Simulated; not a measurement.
# Co2Si6Ni: properties of a relaxed candidate, part 2 of 3

This session takes a relaxed cell of Co2Si6Ni and sets out to compute bands, density of states and charges, tighten the relaxation and compute its phonons.

DFT PBE, scalar-relativistic, plane waves, PAW. The steps go on from the part before.

## (4) Relaxing to 0.001 eV/Å, on the response runs' mesh and smearing

The input, input.yaml:

```yaml
crystal:
  lattice:
    - [3.7937387846, 0.0, 0.0]
    - [-1.8968693923, 3.2854741628, 0.0]
    - [0.0, 0.0, 9.3427089441]
  atoms:
    - { symbol: Co, position: [0.6666666667, 0.3333333333, 0.8323161634] }
    - { symbol: Co, position: [0.3333333333, 0.6666666667, 0.1676838366] }
    - { symbol: Si, position: [0.0, 0.0, 0.75502359] }
    - { symbol: Si, position: [0.3333333333, 0.6666666667, 0.4123106592] }
    - { symbol: Si, position: [0.6666666667, 0.3333333333, 0.0812536842] }
    - { symbol: Si, position: [0.6666666667, 0.3333333333, 0.5876893408] }
    - { symbol: Si, position: [0.0, 0.0, 0.24497641] }
    - { symbol: Si, position: [0.3333333333, 0.6666666667, 0.9187463158] }
    - { symbol: Ni, position: [0.0, 0.0, 0.5] }
basis:
  ecutwfc: 420
kpoints:
  mp_grid: { grid: [12, 12, 4] }
hamiltonian:
  xc: pbe
scf:
  occupations: { method: fermi_dirac, width: 0.15 }
output:
  forces: true
  stress: true
  eigenvalues: true
relax:
  adjacent_minimum: "off"
  f_tol: 0.001
  max_steps: 60
  cell: { stress_tol: 0.01 }
```

Launch:

```bash
dft run input.yaml --threads 1 --pin off --max-ram 2560MiB --backend cpu --events-out ev --progress --plain --runs-dir out
```

The log of the run:

```text
Warning: RAYON_NUM_THREADS=1 ignored (pool sized by the plan → 1); use --threads N
band count auto-derived: 48 (N_el = 76.0; filled up to band 38; 47 by the electrons, moments and atoms)
Engine: dft, x86_64-unknown-linux-gnu
Pseudopotentials: kind: paw
Pseudopotential: Co, paw, valence charge 17, recommended cutoff 420 eV (normal), Co.paw
Pseudopotential: Si, paw, valence charge 4, recommended cutoff 420 eV (normal), Si.paw
Pseudopotential: Ni, paw, valence charge 18, recommended cutoff 420 eV (normal), Ni.paw
Functional definition: PBE
  parameter kappa = 0.804
  parameter beta = 0.06672455060314922
  exchange = pbe_x(kappa = kappa, mu = beta*pi^2/3)
  correlation = pbe_c(beta = beta)
Crystal: 9 atoms, lattice volume = 116.450 Å³
Basis set: ecut = 420 eV, 2287 PW (Γ), exchange–correlation on 54×54×128 points (8 copies of the dense FFT grid, shifted against one another)
Bands: 48, of which v1, the nominal top of the filled ones, is band 38 counted from 1 (37 counted from 0)
Symmetry: 12 space group operations
Space group: P-3m1 (ITA 164), of the structure as read, at distance tolerance 4.9e-5 Å
k-points: 69 of 576
Non-local potential: Co, projectors of the file, l = 0: 3, l = 1: 2, l = 2: 3, l = 3: 1
Non-local potential: Si, projectors of the file, l = 0: 2, l = 1: 2, l = 2: 2
Non-local potential: Ni, projectors of the file, l = 0: 3, l = 1: 2, l = 2: 3, l = 3: 1
PAW form: soft (Blöchl's): semilocal exchange-correlation on the pseudo side does not see the compensation charge
PAW one-centre angular grid: Co, 590 points (default); XC on 64 Gauss nodes
PAW one-centre angular grid: Si, 110 points (default); XC on 64 Gauss nodes
PAW one-centre angular grid: Ni, 590 points (default); XC on 64 Gauss nodes
Initial density: superposition of atomic densities (neutral atoms: chi_scale 0, normalization atom), corrected by the library's trained network
Initial wavefunctions: pseudopotential atomic-orbital guess
Functional: x = pbe(κ = 0.804, μ = 0.2195149727645171), c = pbe(β = 0.06672455060314922)
SCF iter   1: F=—  HF=-19911.093262 eV  |F-HF|=—  |Δ(HF+E_count)|=         —  Δρ=8.29e-3  dr2=8.57e-2  ethr=1.77e-3  ⟨swp⟩=8.1  Hψ=14675  notcnv=0  defer=6
preconditioner: auto → Kerker (q_TF=auto, 2.541 Å⁻¹)  [metal: Δε(μ)=0.007 eV  Ē_g=7.423 eV  σ=0.150 eV  W_gap=0.01  n_scr=36 (ndim 8)  ℏωp=24.8 eV  f_vac=0.002  D(μ)=2.21/eV (n_scr^D=4)]
SCF iter   2: F=—  HF=-19911.087324 eV  |F-HF|=—  |Δ(HF+E_count)|=   5.94e-3  Δρ=4.27e-3  dr2=3.06e-2  ethr=1.13e-4  ⟨swp⟩=1.1  Hψ=3870  notcnv=0  defer=3
SCF iter   3: F=—  HF=-19911.084467 eV  |F-HF|=—  |Δ(HF+E_count)|=   2.86e-3  Δρ=2.24e-3  dr2=6.28e-3  ethr=4.03e-5  ⟨swp⟩=2.0  Hψ=3990  notcnv=0  defer=3
SCF iter   4: F=—  HF=-19911.084291 eV  |F-HF|=—  |Δ(HF+E_count)|=   1.76e-4  Δρ=6.54e-4  dr2=1.57e-3  ethr=8.26e-6  ⟨swp⟩=1.0  Hψ=3307  notcnv=0  defer=3
SCF iter   5: F=—  HF=-19911.084243 eV  |F-HF|=—  |Δ(HF+E_count)|=   4.82e-5  Δρ=2.15e-4  dr2=2.00e-4  ethr=2.07e-6  ⟨swp⟩=1.1  Hψ=3313  notcnv=0  defer=3
SCF iter   6: F=—  HF=-19911.084255 eV  |F-HF|=—  |Δ(HF+E_count)|=   1.17e-5  Δρ=1.23e-4  dr2=1.93e-5  ethr=2.63e-7  ⟨swp⟩=1.5  Hψ=3379  notcnv=0  defer=3
SCF iter   7: F=—  HF=-19911.084278 eV  |F-HF|=—  |Δ(HF+E_count)|=   2.36e-5  Δρ=2.27e-5  dr2=7.55e-7  ethr=2.54e-8  ⟨swp⟩=2.2  Hψ=4691  notcnv=0  defer=3
SCF iter   8: F=—  HF=-19911.084278 eV  |F-HF|=—  |Δ(HF+E_count)|=   9.81e-8  Δρ=1.46e-5  dr2=2.26e-7  ethr=9.93e-10  ⟨swp⟩=2.6  Hψ=5728  notcnv=0  defer=3
SCF iter   9: F=-19911.084278 eV  HF=-19911.084278 eV  |F-HF|=3.22e-8  |Δ(HF+E_count)|=   7.88e-9  Δρ=7.49e-6  dr2=5.15e-8  ethr=1.32e-10  ⟨swp⟩=6.6  Hψ=13504  notcnv=0
SCF 1 converged in 9 iterations: F = -19911.084278 eV  dr2 = 5.15e-8
relax step   1: F+E_penalty+E_count = -19911.08427826 eV  Δ(F+E_penalty+E_count) = +0.000e0 eV  max|allowed force component| = 1.364e-2 eV/Å  Δτ_max = 0.0000 Å  P = +0.208 GPa  Ω = 116.450 Å³  (9 SCF iters, dr2 threshold 1.00e-7 eV, accepted)
Crystal: 9 atoms, lattice volume = 116.530 Å³
Initial density: handed on by an earlier stage of this run
Initial wavefunctions: those handed on with the density
iter 1 solved again at ethr=1.83e-8 eV; its pass at ethr=3.10e-3 eV (dr2=1.39e-5 eV) is discarded
SCF iter   1: F=—  HF=-19911.084456 eV  |F-HF|=—  |Δ(HF+E_count)|=         —  Δρ=1.63e-4  dr2=1.56e-5  ethr=1.83e-8  ⟨swp⟩=3.1  Hψ=17074  notcnv=0
preconditioner: auto → Kerker (q_TF=auto, 2.541 Å⁻¹)  [metal: Δε(μ)=0.007 eV  Ē_g=7.434 eV  σ=0.150 eV  W_gap=0.01  n_scr=36 (ndim 8)  ℏωp=24.8 eV  f_vac=0.001  D(μ)=2.20/eV (n_scr^D=4)]
SCF iter   2: F=—  HF=-19911.084482 eV  |F-HF|=—  |Δ(HF+E_count)|=   2.63e-5  Δρ=8.86e-5  dr2=6.21e-6  ethr=1.83e-8  ⟨swp⟩=1.0  Hψ=3312  notcnv=0
SCF iter   3: F=—  HF=-19911.084482 eV  |F-HF|=—  |Δ(HF+E_count)|=   5.96e-7  Δρ=2.06e-5  dr2=6.90e-7  ethr=8.17e-9  ⟨swp⟩=1.0  Hψ=3312  notcnv=0
iter 4 did not close the SCF: its close was put off for the readings that it lacked (scf_convergence_deferred on its scf_iter line)
SCF iter   4: F=-19911.084482 eV  HF=-19911.084482 eV  |F-HF|=5.27e-8  |Δ(HF+E_count)|=   1.01e-8  Δρ=9.70e-6  dr2=1.10e-7  ethr=9.08e-10  ⟨swp⟩=2.6  Hψ=5430  notcnv=0
iter 5 did not close the SCF: its close was put off for the readings that it lacked (scf_convergence_deferred on its scf_iter line)
SCF iter   5: F=-19911.084482 eV  HF=-19911.084482 eV  |F-HF|=4.47e-10  |Δ(HF+E_count)|=   9.95e-9  Δρ=2.94e-6  dr2=1.48e-8  ethr=1.44e-10  ⟨swp⟩=2.5  Hψ=4939  notcnv=0
SCF iter   6: F=-19911.084482 eV  HF=-19911.084482 eV  |F-HF|=7.28e-12  |Δ(HF+E_count)|=   4.89e-9  Δρ=1.06e-6  dr2=1.53e-9  ethr=1.95e-11  ⟨swp⟩=2.3  Hψ=10077  notcnv=0
SCF 2 converged in 6 iterations: F = -19911.084482 eV  dr2 = 1.53e-9
relax step   2: F+E_penalty+E_count = -19911.08448173 eV  Δ(F+E_penalty+E_count) = -2.035e-4 eV  max|allowed force component| = 8.046e-3 eV/Å  Δτ_max = 0.0015 Å  P = +0.089 GPa  Ω = 116.530 Å³  energy of the carried Pulay correction = -3.137e-5 eV  (6 SCF iters, dr2 threshold 2.53e-7 eV, accepted)
Crystal: 9 atoms, lattice volume = 116.592 Å³
iter 1 solved again at ethr=1.45e-8 eV; its pass at ethr=3.10e-3 eV (dr2=1.10e-5 eV) is discarded
SCF iter   1: F=—  HF=-19911.084487 eV  |F-HF|=—  |Δ(HF+E_count)|=         —  Δρ=1.26e-4  dr2=1.10e-5  ethr=1.45e-8  ⟨swp⟩=3.0  Hψ=15693  notcnv=0
preconditioner: auto → Kerker (q_TF=auto, 2.540 Å⁻¹)  [metal: Δε(μ)=0.002 eV  Ē_g=7.432 eV  σ=0.150 eV  W_gap=0.00  n_scr=36 (ndim 8)  ℏωp=24.8 eV  f_vac=0.001  D(μ)=2.20/eV (n_scr^D=4)]
SCF iter   2: F=—  HF=-19911.084510 eV  |F-HF|=—  |Δ(HF+E_count)|=   2.28e-5  Δρ=6.62e-5  dr2=4.17e-6  ethr=1.45e-8  ⟨swp⟩=1.0  Hψ=3312  notcnv=0
SCF iter   3: F=—  HF=-19911.084510 eV  |F-HF|=—  |Δ(HF+E_count)|=   2.09e-7  Δρ=2.47e-5  dr2=8.72e-7  ethr=5.49e-9  ⟨swp⟩=1.1  Hψ=3317  notcnv=0
SCF iter   4: F=—  HF=-19911.084510 eV  |F-HF|=—  |Δ(HF+E_count)|=   5.95e-8  Δρ=7.99e-6  dr2=1.10e-7  ethr=1.15e-9  ⟨swp⟩=2.2  Hψ=4360  notcnv=0
iter 5 did not close the SCF: its close was put off for the readings that it lacked (scf_convergence_deferred on its scf_iter line)
SCF iter   5: F=-19911.084510 eV  HF=-19911.084510 eV  |F-HF|=3.96e-9  |Δ(HF+E_count)|=   6.24e-9  Δρ=2.58e-6  dr2=1.49e-8  ethr=1.44e-10  ⟨swp⟩=2.4  Hψ=5171  notcnv=0
SCF iter   6: F=-19911.084510 eV  HF=-19911.084510 eV  |F-HF|=1.08e-9  |Δ(HF+E_count)|=   2.74e-9  Δρ=1.27e-6  dr2=2.44e-9  ethr=1.96e-11  ⟨swp⟩=2.9  Hψ=11657  notcnv=0
SCF 3 converged in 6 iterations: F = -19911.084510 eV  dr2 = 2.44e-9
relax step   3: F+E_penalty+E_count = -19911.08450961 eV  Δ(F+E_penalty+E_count) = -2.788e-5 eV  max|allowed force component| = 2.286e-3 eV/Å  Δτ_max = 0.0012 Å  P = -0.001 GPa  Ω = 116.592 Å³  energy of the carried Pulay correction = -5.526e-5 eV  (6 SCF iters, dr2 threshold 3.87e-8 eV, accepted)
iter 1 solved again at ethr=1.41e-10 eV; its pass at ethr=3.10e-3 eV (dr2=1.07e-7 eV) is discarded
SCF iter   1: F=—  HF=-19911.084487 eV  |F-HF|=—  |Δ(HF+E_count)|=         —  Δρ=1.14e-5  dr2=1.14e-7  ethr=1.41e-10  ⟨swp⟩=2.3  Hψ=14702  notcnv=0
SCF iter   2: F=—  HF=-19911.084510 eV  |F-HF|=—  |Δ(HF+E_count)|=   2.31e-5  Δρ=5.68e-6  dr2=3.76e-8  ethr=1.41e-10  ⟨swp⟩=2.0  Hψ=5192  notcnv=0
SCF iter   3: F=—  HF=-19911.084510 eV  |F-HF|=—  |Δ(HF+E_count)|=   7.44e-9  Δρ=2.47e-6  dr2=5.12e-9  ethr=4.95e-11  ⟨swp⟩=2.2  Hψ=4896  notcnv=0
SCF iter   4: F=—  HF=-19911.084510 eV  |F-HF|=—  |Δ(HF+E_count)|=  6.91e-10  Δρ=6.44e-7  dr2=3.35e-10  ethr=6.73e-12  ⟨swp⟩=2.3  Hψ=5062  notcnv=0
iter 5 did not close the SCF: its close was put off for the readings that it lacked (scf_convergence_deferred on its scf_iter line)
SCF iter   5: F=-19911.084510 eV  HF=-19911.084510 eV  |F-HF|=3.64e-12  |Δ(HF+E_count)|=  8.37e-11  Δρ=2.52e-7  dr2=8.54e-11  ethr=1.00e-12  ⟨swp⟩=1.0  Hψ=3312  notcnv=0
SCF iter   6: F=-19911.084510 eV  HF=-19911.084510 eV  |F-HF|=3.64e-12  |Δ(HF+E_count)|=  1.82e-11  Δρ=7.01e-8  dr2=1.86e-11  ethr=1.00e-12  ⟨swp⟩=2.7  Hψ=9812  notcnv=0
SCF 4 converged in 6 iterations: F = -19911.084510 eV  dr2 = 1.86e-11
relax step   4: F+E_penalty+E_count = -19911.08451022 eV  Δ(F+E_penalty+E_count) = -6.147e-7 eV  max|allowed force component| = 7.343e-4 eV/Å  Δτ_max = 0.0002 Å  P = -0.000 GPa  Ω = 116.592 Å³  energy of the carried Pulay correction = -5.529e-5 eV  (6 SCF iters, dr2 threshold 3.27e-10 eV, accepted)
Initial wavefunctions: pseudopotential atomic-orbital guess (no wavefunctions were taken with the density)
iter 1 solved again at ethr=5.18e-6 eV; its pass at ethr=3.10e-3 eV (dr2=3.93e-3 eV) is discarded
SCF iter   1: F=—  HF=-19911.084437 eV  |F-HF|=—  |Δ(HF+E_count)|=         —  Δρ=1.26e-4  dr2=3.90e-7  ethr=5.18e-6  ⟨swp⟩=2.5  Hψ=21164  notcnv=0
eigensolver tolerance schedule: the retry pair's looser diagonalisation over-reported the residual by 10076.26 of it (diagonalisation noise at an unbounded share of the residual, at the tolerance the schedule requests for it); recorded, not acted on — ethr = c·dr2/N_el stays at c = 1.0e-1
SCF iter   2: F=—  HF=-19911.084530 eV  |F-HF|=—  |Δ(HF+E_count)|=   9.29e-5  Δρ=6.40e-5  dr2=1.01e-7  ethr=5.14e-10  ⟨swp⟩=3.0  Hψ=8110  notcnv=0
SCF iter   3: F=—  HF=-19911.084557 eV  |F-HF|=—  |Δ(HF+E_count)|=   2.66e-5  Δρ=4.11e-6  dr2=8.94e-9  ethr=1.33e-10  ⟨swp⟩=1.0  Hψ=3312  notcnv=0
SCF iter   4: F=—  HF=-19911.084557 eV  |F-HF|=—  |Δ(HF+E_count)|=   2.42e-8  Δρ=5.35e-7  dr2=1.89e-10  ethr=1.18e-11  ⟨swp⟩=2.1  Hψ=4064  notcnv=0
SCF iter   5: F=—  HF=-19911.084557 eV  |F-HF|=—  |Δ(HF+E_count)|=  5.82e-11  Δρ=2.04e-7  dr2=2.97e-11  ethr=1.00e-12  ⟨swp⟩=1.0  Hψ=3316  notcnv=0
SCF iter   6: F=—  HF=-19911.084557 eV  |F-HF|=—  |Δ(HF+E_count)|=  3.64e-12  Δρ=8.51e-8  dr2=7.10e-12  ethr=1.00e-12  ⟨swp⟩=1.0  Hψ=3312  notcnv=0
SCF iter   7: F=-19911.084557 eV  HF=-19911.084557 eV  |F-HF|=3.64e-12  |Δ(HF+E_count)|=  7.28e-12  Δρ=2.57e-8  dr2=1.09e-12  ethr=1.00e-12  ⟨swp⟩=6.7  Hψ=14437  notcnv=0
SCF 5 converged in 7 iterations: F = -19911.084557 eV  dr2 = 1.09e-12
relax step   5: F+E_penalty+E_count = -19911.08455672 eV  Δ(F+E_penalty+E_count) = -4.650e-5 eV  max|allowed force component| = 7.444e-4 eV/Å  Δτ_max = 0.0000 Å  P = +0.000 GPa  Ω = 116.592 Å³  stress off target by 2.94e-3 GPa  SCF on the basis re-selected at this cell (its energy is not comparable with the rows above)  (7 SCF iters)
basis re-selected at this cell: Δ(F+E_penalty+E_count) = -4.650e-5 eV, ΔP = +0.001 GPa vs the last step (what re-selecting the basis moved, of the pressure what is left beyond the Pulay correction that the steps carried, after the strain that the cell walked since its last selection, with what the two solves' SCF thresholds leave and, on support functions, any second-order correction that the steps lacked; it is no measure of the basis error at this ecutwfc). This SCF's stress stands 2.94e-3 GPa from its target on what of the cell is left free (relax.cell.stress_tol is 1.00e-2 GPa) and its largest allowed force component is 7.44e-4 eV/Å (relax.f_tol is 1.00e-3 eV/Å): within both
SCF converged after 7 iterations
Free energy (F): -19911.084557 eV
Harris-Foulkes:  -19911.084557 eV  (|F-HF|=3.64e-12)
Internal energy: -19910.916641 eV  (E = F + TS)
E sigma→0 (E₀):  -19911.000599 eV
Entropy (-TS):   -0.167916 eV (-18.657 meV/atom)
Fermi energy:    12.928820 eV
--- Per-component energies (eV) ---
  E_band       = -916.034113
  E_kinetic    = 1464.875229
  E_local      = -13106.837138  (includes V_loc(G=0)·N_el)
  E_nonlocal   = 1680.370479
  E_hartree    = 5689.305280
  E_xc         = -747.311161
  E_vxc        = -818.848094  (∫ρ·V_xc dr)
  E_paw        = -7733.519066  (= ΣΔE_a)
  E_vpaw       = -1514.206144  (= ΣTr[D̂ρ^β])
  E_aug_tail   = 0.000926  (compensation charges beyond the density's cutoff)
  E_ewald      = -7157.801189
  E_smearing   = -0.167916  (= −TS)
  E_closure    = -0.000000  (closes the sum)
  Σ components = -19911.084557   (vs F -19911.084557, Δ=0.00e0)
--- Forces (eV/Å), atoms counted from 1 ---
  atom   1  Co     0.00000000     0.00000000    -0.00004155
  atom   2  Co     0.00000000    -0.00000000     0.00004155
  atom   3  Si     0.00000000    -0.00000000     0.00074443
  atom   4  Si     0.00000000    -0.00000000     0.00046682
  atom   5  Si     0.00000000    -0.00000000     0.00020493
  atom   6  Si     0.00000000     0.00000000    -0.00046682
  atom   7  Si     0.00000000     0.00000000    -0.00074443
  atom   8  Si    -0.00000000     0.00000000    -0.00020493
  atom   9  Ni     0.00000000     0.00000000     0.00000000
  max |Σ_I F_I| component: 2.31e-17 eV/Å
--- Stress (GPa, compression-positive) ---
       -0.000980      -0.000000       0.000000
        0.000000      -0.000980       0.000000
        0.000000       0.000000       0.002944
  P = ⅓ Tr σ = 0.0003 GPa (0.003 kbar)
--- Band table (eV; the first three rows and the last of 69) ---
  k-point 0: bands = ["-91.2703", "-81.9947", "-81.9947", "-51.6816", "-51.6816", "-51.6351", "-45.3268", "-45.3258", "-45.2981", "-45.2981", "-45.2980", "-45.2980", "-0.3905", "1.2135", "1.2571", "5.4967", "5.5212", "8.3638", "8.3638", "8.4878", "8.8733", "8.8733", "9.0768", "9.0768", "9.9245", "9.9245", "10.5759", "10.7597", "10.7597", "10.7937", "10.7937", "11.0693", "12.9486", "12.9486", "13.0958", "13.0958", "13.3407", "15.1181", "15.2547", "15.6140", "15.6140", "15.7895", "15.9695", "16.0215", "16.0215", "16.1610", "16.1610", "16.3085"]
  k-point 1: bands = ["-91.2703", "-81.9947", "-81.9947", "-51.6816", "-51.6816", "-51.6351", "-45.3268", "-45.3258", "-45.2981", "-45.2981", "-45.2980", "-45.2980", "-0.2865", "0.5356", "2.0996", "4.3410", "6.6332", "8.2479", "8.3754", "8.3754", "8.8540", "8.8540", "9.0629", "9.0629", "9.9452", "9.9452", "10.3546", "10.7498", "10.7498", "10.8718", "10.8718", "11.5821", "12.4373", "12.4373", "13.3499", "13.7173", "13.7173", "14.5319", "14.8538", "15.1373", "15.1373", "15.3716", "15.8914", "15.8914", "16.4873", "16.4873", "16.6729", "16.7519"]
  k-point 2: bands = ["-91.2703", "-81.9947", "-81.9947", "-51.6816", "-51.6816", "-51.6351", "-45.3268", "-45.3258", "-45.2981", "-45.2981", "-45.2980", "-45.2980", "0.0056", "0.0432", "2.8884", "3.4425", "7.5264", "7.6502", "8.3881", "8.3881", "8.8327", "8.8327", "9.0512", "9.0512", "9.9648", "9.9648", "10.2356", "10.7413", "10.7413", "10.9638", "10.9638", "12.1768", "12.1768", "12.3546", "12.8044", "14.3202", "14.3202", "14.3749", "14.4274", "14.5564", "14.5564", "15.3911", "15.8556", "15.8556", "16.7050", "16.8057", "16.8057", "16.9667"]
  k-point 68: bands = ["-91.2703", "-81.9946", "-81.9946", "-51.6822", "-51.6822", "-51.6350", "-45.3261", "-45.3261", "-45.2994", "-45.2993", "-45.2993", "-45.2992", "3.8940", "3.9105", "3.9105", "4.1678", "4.2067", "4.2067", "7.4266", "7.4266", "7.4394", "7.5247", "7.6621", "7.6621", "9.3825", "9.9093", "9.9093", "9.9525", "9.9525", "10.5365", "10.5365", "10.5852", "10.8822", "11.0151", "11.0151", "11.5419", "11.8390", "11.8390", "12.1107", "15.3637", "15.3637", "15.6212", "15.8165", "16.2719", "16.2719", "19.3933", "19.4475", "19.4475"]
--- Relaxed structure (4 steps of the walk, 4 accepted, 1 SCFs on fresh bases) ---
  F+E_penalty+E_count = -19911.08455672 eV   max|allowed force component| = 7.444e-4 eV/Å   (the final SCF, on the basis selected at the relaxed cell)
  cell:  # Å, volume = 116.5918 Å³
    - [3.797674657997714, 9.974792829105872e-35, 5.1658382311015443e-20]
    - [-1.898837328998857, 3.2888827291344, -2.5829191155507375e-20]
    - [1.272173066877914e-19, 1.3510517014763792e-33, 9.334735012638234]
  atoms:
    - { symbol: Co, position: [0.6666666666666666, 0.33333333333333326, 0.8322658436353759] }
    - { symbol: Co, position: [0.33333333333333326, 0.6666666666666665, 0.16773415636462405] }
    - { symbol: Si, position: [3.38717156316294e-20, -4.6407138323390007e-35, 0.7552094187172337] }
    - { symbol: Si, position: [0.33333333333333326, 0.6666666666666665, 0.41261094443860347] }
    - { symbol: Si, position: [0.6666666666666666, 0.33333333333333326, 0.08141713719437861] }
    - { symbol: Si, position: [0.6666666666666666, 0.33333333333333326, 0.5873890555613964] }
    - { symbol: Si, position: [-3.387171563162935e-20, 1.1479660532628033e-34, 0.24479058128276612] }
    - { symbol: Si, position: [0.33333333333333326, 0.6666666666666665, 0.9185828628056214] }
    - { symbol: Ni, position: [2.407412430484045e-35, -2.6867290608278393e-35, 0.49999999999999994] }
```

Run time: 2.7 min. Hardware: 1 thread of AMD EPYC (Zen 3), shared host; peak memory 0.63 GiB.

Relaxation path:

| step | E - E(step 1) (eV/cell) | largest force component (eV/Å) | pressure (GPa) | volume (Å³) |
| --- | --- | --- | --- | --- |
| 1 | 0.0000 | 0.0136 | 0.21 | 116.45 |
| 2 | -0.0002 | 0.0080 | 0.09 | 116.53 |
| 3 | -0.0002 | 0.0023 | 0.00 | 116.59 |
| 4 | -0.0002 | 0.0007 | 0.00 | 116.59 |
| 5 | -0.0003 | 0.0007 | 0.00 | 116.59 |

Step 1 is the start. Step 5 repeats the geometry before it on a plane-wave basis chosen anew for that cell, so its energy need not be comparable with the rows above.

|  | before | after | change |
| --- | --- | --- | --- |
| a (Å) | 3.794 | 3.798 | +0.1 % |
| b (Å) | 3.794 | 3.798 | +0.1 % |
| c (Å) | 9.343 | 9.335 | -0.1 % |
| volume (Å³/atom) | 12.94 | 12.95 | +0.1 % |
| shortest distance (Å) | 2.285 | 2.286 | 0.0 % |
| space group (0.01 Å) | P-3m1 | P-3m1 | same |

The run keeps the 12 symmetry operations of the start, so it could not have lowered the symmetry.

[end of part 2 of 3]
